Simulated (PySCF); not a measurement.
# BHSClF (SMILES FB(S)Cl) at TPSSh/6-31G(d) (spherical functions)

What is the vertical ionisation energy of BHSClF at TPSSh/6-31G* (spherical functions)? Input form: a Python script.

The results are computed with PySCF 2.14.0.

### 1 The system as given

The species is BHSClF (5 atoms), meant as a singlet with charge 0. SMILES: `FB(S)Cl`. Geometry: relaxed at PBE0-D4/def2-TZVP. This is one conformer, not always the lowest.

Bond lengths: F1–B2 1.319 Å, B2–S3 1.794 Å, B2–Cl4 1.749 Å, S3–H5 1.344 Å. Angles: F1–B2–S3 121.9°, F1–B2–Cl4 118.8°, S3–B2–Cl4 119.3°, B2–S3–H5 95.1°.

### 2 A single-point energy at TPSSh/6-31G(d) (spherical functions)

start.xyz reads:

```xyz
5
BClFHS
F     -0.530000    -1.166500     0.714900
B     -0.425100    -0.151000    -0.119600
S      1.059600     0.851000    -0.211000
Cl    -1.776300     0.224400    -1.165000
H      1.721700     0.168500     0.739200
```

calc.py reads:

```python
from pyscf import gto, dft

molecule = gto.M(
    atom='start.xyz',
    max_memory=1860,
    charge=0,
    basis='6-31g*',
    verbose=3,
)

mf = dft.RKS(molecule)
mf.xc = 'tpssh'
mf.grids.level = 0
mf.conv_tol = 1e-10
mf.kernel()
if not mf.converged:
    mf = mf.newton().run(mf.mo_coeff, mf.mo_occ)

e_final = mf.e_tot
print('Final energy', e_final)
```

Launch:

```bash
OMP_NUM_THREADS=1 python calc.py
```

Output:

```text
converged SCF energy = -983.821206657017
Final energy -983.8212066570172
```

Run time: 1.4 s. Hardware: 1 thread of Intel Xeon Platinum 8488C (Sapphire Rapids), shared host; peak memory 0.15 GiB.

### 3 The doublet cation at the same level

input.py reads:

```python
from pyscf import gto, dft

system = gto.Mole()
system.atom = '''
F     -1.001555    -2.204366     1.350965
B     -0.803323    -0.285349    -0.226011
S      2.002354     1.608157    -0.398732
Cl    -3.356721     0.424055    -2.201531
H      3.253541     0.318419     1.396886
'''
system.verbose = 3
system.basis = '6-31g*'
system.spin = 1
system.max_memory = 1860
system.charge = 1
system.unit = 'bohr'
system.build()

calc0 = dft.UKS(system, xc='tpssh')
calc0.grids.level = 0
calc0.conv_tol = 1e-10
calc0.kernel()
if not calc0.converged:
    calc0 = calc0.newton().run(calc0.mo_coeff, calc0.mo_occ)

e_tot = calc0.e_tot
print(f'total energy: {e_tot:.8f} hartree')
```

Launch:

```bash
OMP_NUM_THREADS=1 python input.py
```

Output:

```text
converged SCF energy = -983.431493788542  <S^2> = 0.75730027  2S+1 = 2.007287
total energy: -983.43149379 hartree
```

It took 2 s on 1 thread of Intel Xeon Platinum 8488C (Sapphire Rapids), shared host; peak memory 0.15 GiB.

### 4 Outcome

At TPSSh/6-31G* (spherical functions):

| quantity | value |
| --- | --- |
| singlet BHSClF: total energy | -983.82121 Eh |
| singlet BHSClF: dipole moment | 1.45 D |
| singlet BHSClF: HOMO energy | -7.66 eV |
| singlet BHSClF: LUMO energy | -0.88 eV |
| singlet BHSClF: HOMO–LUMO gap | 6.79 eV |
| doublet cation: total energy | -983.43149 Eh |
| doublet cation: HOMO energy (highest over α and β) | -14.71 eV |
| doublet cation: LUMO energy (lowest over α and β) | -13.47 eV |
| doublet cation: ⟨S²⟩ | 0.757 |
| vertical ionisation energy (to the doublet cation) | 10.605 eV |

**Reading.** The vertical ionisation energy comes to 10.60 eV (1023 kJ/mol). −ε(HOMO) before ionisation, 7.66 eV, is 2.94 eV below this ionisation energy. Mulliken charges (singlet BHSClF) run from -0.21 on F1 to +0.32 on B2; they depend strongly on the basis. Mulliken charges (doublet cation) run from -0.14 on F1 to +0.44 on S3.
